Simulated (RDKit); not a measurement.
**CH4BFO2 (SMILES OBOCF): UFF**

We compute a structure relaxation of CH4BFO2. The job is set up through a Python script.

Program for the calculation: RDKit 2026.09.1.

1 further run of the same task is left out (set aside as unsound or not needed).

## (1) The system as given

The species is CH4BFO2 (9 atoms), meant as a singlet with charge 0. As SMILES, `OBOCF`. The shape is that of a GFN2-xTB optimisation. This is one conformer, not always the lowest. The run starts from this shape.

Bond lengths: O1–B2 1.331 Å, B2–O3 1.377 Å, O3–C4 1.368 Å, C4–F5 1.372 Å, O1–H6 0.960 Å, B2–H7 1.173 Å, C4–H8 1.099 Å, C4–H9 1.101 Å. Some angles: O1–B2–O3 118.1°, B2–O3–C4 122.9°, O3–C4–F5 110.8°, O1–B2–H7 118.8°, O3–B2–H7 123.1°, B2–O1–H6 114.8°, O3–C4–H8 109.0°, O3–C4–H9 112.8°, F5–C4–H8 106.6°, F5–C4–H9 106.0°.

## (2) A structure relaxation at UFF

The input, mol.sdf:

```

     RDKit          3D

  9  8  0  0  0  0  0  0  0  0999 V2000
    0.2857    1.6193    1.5704 O   0  0  0  0  0  0  0  0  0  0  0  0
    0.3383    0.4494    0.9384 B   0  0  0  0  0  0  0  0  0  0  0  0
   -0.3628    0.3167   -0.2388 O   0  0  0  0  0  0  0  0  0  0  0  0
   -0.3295   -0.8201   -0.9995 C   0  0  0  0  0  0  0  0  0  0  0  0
    0.9021   -0.9791   -1.5830 F   0  0  0  0  0  0  0  0  0  0  0  0
   -0.2302    2.2949    1.1249 H   0  0  0  0  0  0  0  0  0  0  0  0
    0.9586   -0.4234    1.4166 H   0  0  0  0  0  0  0  0  0  0  0  0
   -1.0556   -0.7238   -1.8188 H   0  0  0  0  0  0  0  0  0  0  0  0
   -0.5066   -1.7338   -0.4104 H   0  0  0  0  0  0  0  0  0  0  0  0
  2  1  1  0
  3  2  1  0
  4  3  1  0
  5  4  1  0
  6  1  1  0
  7  2  1  0
  8  4  1  0
  9  4  1  0
M  END
$$$$
```

The input, job.py:

```python
# UFF minimise with RDKit
import json
import numpy as np
from rdkit import Chem
from rdkit.Chem import AllChem

molecule = Chem.MolFromMolFile("mol.sdf", removeHs=False)
symbols = [a.GetSymbol() for a in molecule.GetAtoms()]
start = molecule.GetConformer().GetPositions().copy()

ff = AllChem.UFFGetMoleculeForceField(molecule)
e0 = ff.CalcEnergy()
print(f"start   E = {e0:.5f} kcal/mol")
path, flag, n = [], 1, 0
while flag and n < 2000:
    flag = ff.Minimize(maxIts=20, forceTol=0.0001)
    n += 20
    path.append((n, ff.CalcEnergy(), molecule.GetConformer().GetPositions().tolist()))
    print(f"{n:5d}   E = {path[-1][1]:.5f} kcal/mol")
print("converged" if flag == 0 else "iteration limit reached")
final = molecule.GetConformer().GetPositions()
for a, p in zip(symbols, final):
    print(f"{a:<2} {p[0]:11.5f} {p[1]:11.5f} {p[2]:11.5f}")
print(f"energy gained {e0 - path[-1][1]:.4f} kcal/mol")
json.dump(dict(symbols=symbols, start=start.tolist(), start_energy=e0, energy=path[-1][1], final=final.tolist(), path=path, success=flag == 0), open("results.json", "w"))
```

Launch:

```console
$ python job.py
```

Standard output:

```text
start   E = 48.81478 kcal/mol
   20   E = 22.75567 kcal/mol
   40   E = 14.98582 kcal/mol
   60   E = 5.99545 kcal/mol
   80   E = 4.32922 kcal/mol
  100   E = 4.20832 kcal/mol
  120   E = 4.20774 kcal/mol
  140   E = 4.20774 kcal/mol
converged
O      0.47965     1.67222     1.12263
B      0.06431     0.27201     1.14531
O     -1.01494    -0.19449     0.25751
C     -0.44959    -0.68709    -0.93562
F      0.05181     0.35000    -1.70728
H      1.22302     1.70305     0.46895
H      0.55610    -0.47485     1.91794
H     -1.25069    -1.18721    -1.51790
H      0.34034    -1.45354    -0.75173
energy gained 44.6070 kcal/mol
```

Wall time 0.18 s (1 thread of Intel Xeon Platinum 8488C (Sapphire Rapids), shared host).

The path in brief:

```
step  energy from the first frame kept (eV)
  20                                 0.0000
  40                                -0.3369
  60                                -0.7268
  80                                -0.7990
 100                                -0.8043
 120                                -0.8043
 140                                -0.8043
```

After the run. Bond lengths: O1–B2 1.461 Å, B2–O3 1.473 Å, O3–C4 1.409 Å, C4–F5 1.387 Å, O1–H6 0.990 Å, B2–H7 1.182 Å, C4–H8 1.109 Å, C4–H9 1.116 Å. Some angles: O1–B2–O3 120.2°, B2–O3–C4 109.1°, O3–C4–F5 110.8°, O1–B2–H7 119.8°, O3–B2–H7 119.9°, B2–O1–H6 104.7°, O3–C4–H8 108.2°, O3–C4–H9 112.6°, F5–C4–H8 107.8°, F5–C4–H9 110.5°.

## (3) Summary of results

Level: UFF.

| quantity | value |
| --- | --- |
| steric energy (arbitrary zero) | 0.00671 Eh |

**Reading.** At the final geometry: Bond lengths: O1–B2 1.461 Å, B2–O3 1.473 Å, O3–C4 1.409 Å, C4–F5 1.387 Å, O1–H6 0.990 Å, B2–H7 1.182 Å, C4–H8 1.109 Å, C4–H9 1.116 Å. Some angles: O1–B2–O3 120.2°, B2–O3–C4 109.1°, O3–C4–F5 110.8°, O1–B2–H7 119.8°, O3–B2–H7 119.9°, B2–O1–H6 104.7°, O3–C4–H8 108.2°, O3–C4–H9 112.6°, F5–C4–H8 107.8°, F5–C4–H9 110.5°. The optimisation took 140 steps and changed the energy by -1.934 eV.
